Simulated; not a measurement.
# r2SCAN/def2-SVP run of CH3NOSSi (SMILES [H]/N=C1/S[SiH]1O)

What is the vertical singlet–triplet gap of CH3NOSSi at r2SCAN/def2-SVP? 

The calculation is run with an electronic-structure code.

93 further runs of the same task are left out: 93 set aside as unsound or not needed. Runs told in other sessions of the task aren't counted.

## 1. The system as given

CH3NOSSi has 8 atoms, charge 0, and is taken as a singlet. SMILES: `[H]/N=C1/S[SiH]1O`. The coordinates come from a PBE0-D4/def2-TZVP relaxation. This is one conformer, not always the lowest.

Bond lengths: N1–C2 1.252 Å, C2–S3 1.831 Å, C2–Si4 1.825 Å, S3–Si4 2.100 Å, Si4–O5 1.628 Å, N1–H6 1.020 Å, Si4–H7 1.472 Å, O5–H8 0.960 Å. Some angles: N1–C2–S3 127.6°, N1–C2–Si4 162.3°, S3–C2–Si4 70.1°, C2–S3–Si4 54.8°, C2–Si4–S3 55.1°, C2–Si4–O5 124.0°, S3–Si4–O5 121.8°, C2–N1–H6 110.6°, C2–Si4–H7 122.3°, S3–Si4–H7 120.6°.

## 2. A single-point energy at r2SCAN/def2-SVP

File molecule.yaml:

```yaml
crystal:
  periodic: [false, false, false]
  atoms:
    - {symbol: "N", position_ang: [0.190900, 1.673800, 1.393300]}
    - {symbol: C, position_ang: [0.219800, 0.565600, 0.811600]}
    - {symbol: S, position_ang: [-0.007900, -1.092800, 1.554500]}
    - {symbol: Si, position_ang: [0.323000, -0.715300, -0.484600]}
    - {symbol: O, position_ang: [-0.831600, -0.972800, -1.603400]}
    - {symbol: H, position_ang: [0.347300, 2.431900, 0.729100]}
    - {symbol: H, position_ang: [1.597600, -1.091500, -1.118200]}
    - {symbol: H, position_ang: [-1.746800, -0.856000, -1.337900]}
basis:
  gaussian: {orbitals: def2-SVP}
hamiltonian: {xc: r2scan}
accuracy: high
output: {orbitals: {seedname: orbitals}}
```

Started as:

```
$ dft run molecule.yaml --threads 1 --pin off --max-ram 2610MiB --events-out events.jsonl --progress --plain --runs-dir runs
```

The program printed:

```text
Warning: RAYON_NUM_THREADS=1 ignored (pool sized by the plan → 1); use --threads N
Functional definition: r2SCAN
  name "r2SCAN"
  parameter k0 = 0.174
  parameter k1 = 0.065
  parameter a1 = 4.9479
  exchange = r2scan_x(k0 = k0, k1 = k1, a1 = a1)
  correlation = r2scan_c
2023 factors; integrals over basis functions are off by at most 5.1e-8 eV
mean field evaluation 1: about -23311.3807 eV, gradient 7.4e1 eV
mean field evaluation 2: about -23208.2034 eV, gradient 1.7e2 eV
mean field evaluation 4: about -23322.5422 eV, gradient 1.5e1 eV
mean field evaluation 8: about -23323.0067 eV, gradient 5.2e-1 eV
mean field evaluation 16: about -23323.0076 eV, gradient 5.4e-5 eV
mean field -23323.00755917 eV, -857.1047188972 hartree, gradient 7.1e-8 eV, S^2 0.000000; 0 other end points of the search recorded, 0 dependent functions left out
reference -23323.00755986 eV, -857.1047189226 hartree; 27, 27 occupied and 66, 66 virtual orbitals, 2023 factors
Total energy: -23323.00755986 eV, -857.1047189226 hartree
```

Run time: 17 s. Hardware: 1 thread of Arm Neoverse V2, shared host; peak memory 0.29 GiB.

## 3. The triplet at the same level

File in.yaml:

```yaml
basis:
  gaussian:
    orbitals: def2-SVP
crystal:
  periodic: [false, false, false]
  atoms:
    - symbol: "N"
      position_ang: [0.190900, 1.673800, 1.393300]
    - symbol: C
      position_ang: [0.219800, 0.565600, 0.811600]
    - symbol: S
      position_ang: [-0.007900, -1.092800, 1.554500]
    - symbol: Si
      position_ang: [0.323000, -0.715300, -0.484600]
    - symbol: O
      position_ang: [-0.831600, -0.972800, -1.603400]
    - symbol: H
      position_ang: [0.347300, 2.431900, 0.729100]
    - symbol: H
      position_ang: [1.597600, -1.091500, -1.118200]
    - symbol: H
      position_ang: [-1.746800, -0.856000, -1.337900]
magnetization:
  spin_polarized: true
  initial_magnetization: 2
hamiltonian:
  xc: {name: r2SCAN}
accuracy: high
output:
  orbitals: {seedname: orbitals}
```

Started as:

```
$ dft run in.yaml --threads 1 --pin off --max-ram 2610MiB --events-out events.jsonl --progress --plain --runs-dir runs
```

The program printed, shortened:

```text
Warning: RAYON_NUM_THREADS=1 ignored (pool sized by the plan → 1); use --threads N
[... 7 set-up lines as earlier in the session ...]
2023 factors; integrals over basis functions are off by at most 5.1e-8 eV
mean field evaluation 1: about -23304.5526 eV, gradient 5.6e1 eV
mean field evaluation 2: about -23166.7038 eV, gradient 1.4e2 eV
mean field evaluation 4: about -23314.8239 eV, gradient 3.1e1 eV
mean field evaluation 8: about -23319.5932 eV, gradient 3.8e-1 eV
mean field evaluation 16: about -23319.5877 eV, gradient 2.2e-3 eV
mean field evaluation 32: about -23319.5877 eV, gradient 1.1e-7 eV
mean field -23319.58772318 eV, -856.9790422427 hartree, gradient 3.4e-8 eV, S^2 2.008035; 4 other end points of the search recorded, 0 dependent functions left out
reference -23319.58772494 eV, -856.9790423074 hartree; 28, 26 occupied and 65, 67 virtual orbitals, 2023 factors
Total energy: -23319.58772494 eV, -856.9790423074 hartree
```

Run time: 44 s. Hardware: 1 thread of Arm Neoverse V2, shared host; peak memory 0.46 GiB.

## 4. Results

At r2SCAN/def2-SVP:

| quantity | value |
| --- | --- |
| singlet: total energy | -857.10472 Eh |
| singlet: HOMO energy | -5.83 eV |
| singlet: LUMO energy | -1.73 eV |
| singlet: HOMO–LUMO gap | 4.10 eV |
| triplet: total energy | -856.97904 Eh |
| triplet: HOMO energy (highest over α and β) | -2.42 eV |
| triplet: ⟨S²⟩ | 2.008 |
| vertical energy of the triplet above the singlet | 3.420 eV |

What this shows: At this shape the triplet lies 3.42 eV (330 kJ/mol) above the singlet.
